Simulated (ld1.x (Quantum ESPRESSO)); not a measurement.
# An ultrasoft potential for lutetium, from input to tests

Do these settings give a usable potential? It is generated, then checked for transferability, scattering, ghosts and hardness.

Method: ld1.x (Quantum ESPRESSO) 7.5, PBE, scalar-relativistic.

### 1 Settings

Typed settings, in words:

- element: lutetium (Lu, Z = 71)
- type: ultrasoft
- frozen core: [Kr] 4d10
- valence charge: 25
- reference configuration: 4f14 5s2 5p6 5d1 6s2 6p0
- partial waves: 5s (bound): rcut 1.55, rcutus 2.15 bohr; 6s (bound): rcut 1.55, rcutus 2.15 bohr; 5p (bound): rcut 1.95, rcutus 2.40 bohr; 6p (bound, empty): rcut 1.95, rcutus 2.40 bohr; 5d (bound): rcut 2.70, rcutus 3.50 bohr; 5d channel at 3.65 Ry: rcut 2.70, rcutus 3.50 bohr; 4f (bound): rcut 0.85, rcutus 1.05 bohr; 4f channel at 1.7 Ry: rcut 0.85, rcutus 1.05 bohr
- local potential: all-electron potential smoothed inside 2.85 bohr (lloc = -2)
- core correction: Bessel-smoothed model core inside 0.95 bohr
- augmentation charge: built from norm-conserving waves at rcut, not smoothed further

The nodes and maxima of the atom's own shells, from an earlier all-electron run, set the scale for the radii.

All-electron outer shells of the reference configuration (PBE, scalar-relativistic, ld1.x):

```json
{"shell": "4p", "level (eV)": "-358.18", "outermost node (bohr)": "0.25", "outermost maximum (bohr)": "0.47"}
{"shell": "4d", "level (eV)": "-191.92", "outermost node (bohr)": "0.23", "outermost maximum (bohr)": "0.48"}
{"shell": "5s", "level (eV)": "-61.06", "outermost node (bohr)": "0.57", "outermost maximum (bohr)": "1.04"}
{"shell": "5p", "level (eV)": "-31.66", "outermost node (bohr)": "0.61", "outermost maximum (bohr)": "1.19"}
{"shell": "4f", "level (eV)": "-9.62", "outermost node (bohr)": "–", "outermost maximum (bohr)": "0.47"}
{"shell": "6s", "level (eV)": "-4.66", "outermost node (bohr)": "1.41", "outermost maximum (bohr)": "3.08"}
{"shell": "5d", "level (eV)": "-1.75", "outermost node (bohr)": "0.68", "outermost maximum (bohr)": "1.84"}
{"shell": "6p", "level (eV)": "-1.34", "outermost node (bohr)": "1.73", "outermost maximum (bohr)": "4.26"}
```

### 2 The generation run

Lu.in

```
 &input
   title='Lu', zed=71., rel=1, dft='PBE', iswitch=3,
   config='[Xe] 4f14 5d1 6s2 6p0',
   nld=4, rlderiv=3.80, eminld=-6.0, emaxld=5.0, deld=0.02
 /
 &inputp
   pseudotype=3, tm=.true., lloc=-2, rcloc=2.85,
   nlcc=.true., new_core_ps=.true., rcore=0.95,
   file_pseudopw='Lu.UPF', file_wfcaegen='ae.wfc', file_wfcncgen='nc.wfc', file_beta='beta', file_chi='chi', file_wfcusgen='us.wfc'
 /
8
5S  1  0   2.00   0.00  1.55  2.15  0.0
6S  2  0   2.00   0.00  1.55  2.15  0.0
5P  2  1   6.00   0.00  1.95  2.40  0.0
6P  3  1   0.00   0.00  1.95  2.40  0.0
5D  3  2   1.00   0.00  2.70  3.50  0.0
5D  3  2   0.00   3.65  2.70  3.50  0.0
4F  4  3  14.00   0.00  0.85  1.05  0.0
4F  4  3   0.00   1.70  0.85  1.05  0.0
 &test
   configts(1)='4f14 5s2 5p6 5d1 6s2 6p0'
 /
```

On the command line:

```console
$ ld1.x < Lu.in > Lu.out
```

Output in Lu.out (without the banner and most projector matrices):

```text
     Program LD1 v.7.5
     --------------------------- All-electron run ----------------------------

     Lu
     scalar relativistic calculation

     atomic number is 71.00
     dft =PBE   lsd =0 sic =0 latt =0  beta=0.20 tr2=1.0E-14
     Exchange-correlation= PBE
                           (   1   4   3   4   0   0   0)
     mesh =1271 r(mesh) = 100.71756 a.u. xmin = -7.00 dx = 0.01250
     1 Ry =  13.60569312 eV, c = 137.03599908

     n l     nl                  e(Ry)          e(Ha)          e(eV)
     1 0     1S 1( 2.00)     -4648.5360     -2324.2680    -63246.5547
     2 0     2S 1( 2.00)      -791.2845      -395.6422    -10765.9736
     2 1     2P 1( 6.00)      -696.0548      -348.0274     -9470.3078
     3 0     3S 1( 2.00)      -179.3236       -89.6618     -2439.8215
     3 1     3P 1( 6.00)      -150.7516       -75.3758     -2051.0794
     4 0     4S 1( 2.00)       -35.6988       -17.8494      -485.7065
     4 1     4P 1( 6.00)       -26.3256       -13.1628      -358.1779
     3 2     3D 1(10.00)      -116.4756       -58.2378     -1584.7315
     5 0     5S 1( 2.00)        -4.4877        -2.2439       -61.0585
     5 1     5P 1( 6.00)        -2.3270        -1.1635       -31.6611
     4 2     4D 1(10.00)       -14.1055        -7.0527      -191.9148
     4 3     4F 1(14.00)        -0.7073        -0.3537        -9.6238
     5 2     5D 1( 1.00)        -0.1286        -0.0643        -1.7493
     6 0     6S 1( 2.00)        -0.3424        -0.1712        -4.6591
     6 1     6P 1( 0.00)        -0.0988        -0.0494        -1.3448

     final scf error:  8.3E-15 reached in  37 iterations

     Etot =  -29126.697660 Ry,  -14563.348830 Ha, -396288.910042 eV

     Ekin =   31830.985536 Ry,   15915.492768 Ha,  433082.621009 eV
     Encl =  -71781.075823 Ry,  -35890.537911 Ha, -976631.289685 eV
     Eh   =   11423.681959 Ry,    5711.840979 Ha,  155427.111063 eV
     Exc  =    -600.289331 Ry,    -300.144666 Ha,   -8167.352428 eV

     normalization and overlap integrals

     s(1S/1S) =  1.000000  <r> =   0.0193  <r2> =    0.0005  r(max) =   0.0121
     s(2S/2S) =  1.000000  <r> =   0.0818  <r2> =    0.0079  r(max) =   0.0689
     s(2P/2P) =  1.000000  <r> =   0.0729  <r2> =    0.0065  r(max) =   0.0564
     s(3S/3S) =  1.000000  <r> =   0.2126  <r2> =    0.0517  r(max) =   0.1969
     s(3P/3P) =  1.000000  <r> =   0.2123  <r2> =    0.0523  r(max) =   0.1920
     s(4S/4S) =  1.000000  <r> =   0.4779  <r2> =    0.2579  r(max) =   0.4437
     s(4P/4P) =  1.000000  <r> =   0.5078  <r2> =    0.2935  r(max) =   0.4664
     s(3D/3D) =  1.000000  <r> =   0.1925  <r2> =    0.0434  r(max) =   0.1572
     s(5S/5S) =  1.000000  <r> =   1.1711  <r2> =    1.5453  r(max) =   1.0380
     s(5P/5P) =  1.000000  <r> =   1.3946  <r2> =    2.2180  r(max) =   1.1910
     s(4D/4D) =  1.000000  <r> =   0.5475  <r2> =    0.3481  r(max) =   0.4782
     s(4F/4F) =  1.000000  <r> =   0.7246  <r2> =    0.7011  r(max) =   0.4664
     s(5D/5D) =  1.000000  <r> =   2.9304  <r2> =   11.0633  r(max) =   1.8447
     s(6S/6S) =  1.000000  <r> =   3.6444  <r2> =   15.1664  r(max) =   3.0797
     s(6P/6P) =  1.000000  <r> =   5.3952  <r2> =   33.9240  r(max) =   4.2623

     ------------------------ End of All-electron run ------------------------

     --------------------- Generating US pseudopotential ---------------------

      Generating local potential from pseudized AE potential:
      Matching radius rcloc =   2.8500
      Enforcing V''(0)=0 (lloc=-2)

      Local pseudo, rcloc= 2.822 Estimated cut-off energy=     4.16 Ry

      Computing core charge for nlcc:

       r > 0.95 : true rho core
      Core charge pseudized with two Bessel functions
      Integrated core pseudo-charge :  14.24

      Wfc   5S  rcut= 1.549  Using Troullier-Martins method
      Wfc-us  5S rcutus= 2.143  Estimated cut-off energy=    12.38 Ry

      Wfc   6S  rcut= 1.549  Using Troullier-Martins method
      Wfc-us  6S rcutus= 2.143  Estimated cut-off energy=    25.23 Ry

      Wfc   5P  rcut= 1.939  Using Troullier-Martins method
      Wfc-us  5P rcutus= 2.429  Estimated cut-off energy=    14.67 Ry

      Wfc   6P  rcut= 1.939  Using Troullier-Martins method
      Wfc-us  6P rcutus= 2.429  Estimated cut-off energy=    27.47 Ry

      Wfc   5D  rcut= 2.684  Using Troullier-Martins method
      Wfc-us  5D rcutus= 3.534  Estimated cut-off energy=     9.22 Ry

      Wfc   5D  rcut= 2.684  Using Troullier-Martins method
      Wfc-us  5D rcutus= 3.534  Estimated cut-off energy=    14.06 Ry

      Wfc   4F  rcut= 0.850  Using Troullier-Martins method
      Wfc-us  4F rcutus= 1.038  Estimated cut-off energy=   147.14 Ry

      Wfc   4F  rcut= 0.850  Using Troullier-Martins method
      Wfc-us  4F rcutus= 1.038  Estimated cut-off energy=   202.88 Ry

     ------------------- End of pseudopotential generation -------------------

     [... the all-electron block is printed once more ...]


     Computing logarithmic derivative in   3.78517

       Warning: n=4, l=3 expected 0 nodes, found 1
       Setting wfc to zero for this iteration
       (This warning will only be printed once per wavefunction)

       Warning: n=1, l=0 expected 0 nodes, found 1
       Setting wfc to zero for this iteration
       (This warning will only be printed once per wavefunction)

       Warning: n=2, l=1 expected 0 nodes, found 1
       Setting wfc to zero for this iteration
       (This warning will only be printed once per wavefunction)

     Computing logarithmic derivative in   3.78517
     Computing the partial wave expansion
     R is outside the sphere for l=    0 j= 0.00
     R is outside the sphere for l=    0 j= 0.00
     R is outside the sphere for l=    1 j= 0.00
     R is outside the sphere for l=    1 j= 0.00
     R is outside the sphere for l=    2 j= 0.00
     R is outside the sphere for l=    2 j= 0.00
     R is outside the sphere for l=    3 j= 0.00
     R is outside the sphere for l=    3 j= 0.00

     ---------------------- Testing the pseudopotential ----------------------

     Lu
     scalar relativistic calculation

     atomic number is 71.00   valence charge is 25.00
     dft =PBE   lsd =0 sic =0 latt =0  beta=0.20 tr2=1.0E-14
     mesh =1271 r(mesh) = 100.71756 xmin = -7.00 dx = 0.01250

     n l     nl             e AE (Ry)        e PS (Ry)    De AE-PS (Ry)
     4 3     4F   1(14.00)       -0.70733       -0.82621        0.11888  !
     1 0     5S   1( 2.00)       -4.48772       -4.58623        0.09851  !
     2 1     5P   1( 6.00)       -2.32704       -2.42078        0.09373  !
     3 2     5D   1( 1.00)       -0.12857       -0.19155        0.06298  !
     2 0     6S   1( 2.00)       -0.34244       -0.29727       -0.04517  !
     3 1     6P   1( 0.00)       -0.09884       -0.09587       -0.00297

     eps = 6.9E-15  iter = 22

     Etot =  -29126.697660 Ry,  -14563.348830 Ha, -396288.910042 eV
     Etotps =  -592.664100 Ry,    -296.332050 Ha,   -8063.605870 eV

     Ekin =     180.743021 Ry,      90.371511 Ha,    2459.134082 eV
     Encl =   -1022.068135 Ry,    -511.034067 Ha,  -13905.945394 eV
     Ehrt =     521.922738 Ry,     260.961369 Ha,    7101.120605 eV
     Ecxc =    -108.388745 Ry,     -54.194373 Ha,   -1474.704007 eV
     (Ecc =     -43.392190 Ry,     -21.696095 Ha,    -590.380825 eV)
     Epseu=    -164.872979 Ry,     -82.436489 Ha,   -2243.211156 eV

     ---------------------- End of pseudopotential test ----------------------
```

Run time: 3.4 s. Hardware: 1 thread of Neoverse-V1, shared host. (Generation and the later configuration tests together.)

All-electron and pseudo partial waves u(r) = r·R(r), from the program's wave files:

```csv
r (bohr),6s AE,6s PS,4f AE,4f PS
0.175,0.1047,0.2962,0.4594,0.0160
0.350,-0.1568,0.5358,1.0931,0.1884
0.525,-0.0375,0.6767,1.1775,0.5664
0.700,0.1740,0.7015,1.0215,0.8506
0.875,0.2654,0.6192,0.8286,0.8213
1.050,0.2374,0.4602,0.6587,0.6587
1.225,0.1386,0.2645,0.5213,0.5213
1.400,0.0108,0.0693,0.4130,0.4130
1.575,-0.1196,-0.1003,0.3285,0.3285
1.750,-0.2383,-0.2354,0.2625,0.2625
1.925,-0.3391,-0.3394,0.2110,0.2110
2.100,-0.4204,-0.4204,0.1705,0.1705
2.275,-0.4830,-0.4830,0.1386,0.1386
2.450,-0.5288,-0.5288,0.1132,0.1132
2.625,-0.5602,-0.5602,0.0930,0.0930
2.800,-0.5792,-0.5792,0.0768,0.0768
2.975,-0.5879,-0.5879,0.0637,0.0637
3.150,-0.5881,-0.5881,0.0530,0.0530
3.325,-0.5812,-0.5812,0.0443,0.0443
3.500,-0.5686,-0.5686,0.0371,0.0371
3.675,-0.5515,-0.5515,0.0311,0.0311
3.850,-0.5310,-0.5310,0.0262,0.0262
4.025,-0.5079,-0.5079,0.0221,0.0221
4.200,-0.4832,-0.4832,0.0186,0.0186
4.375,-0.4573,-0.4573,0.0157,0.0157
4.550,-0.4310,-0.4310,0.0133,0.0133
```

(Continued in part 2 of 2.)
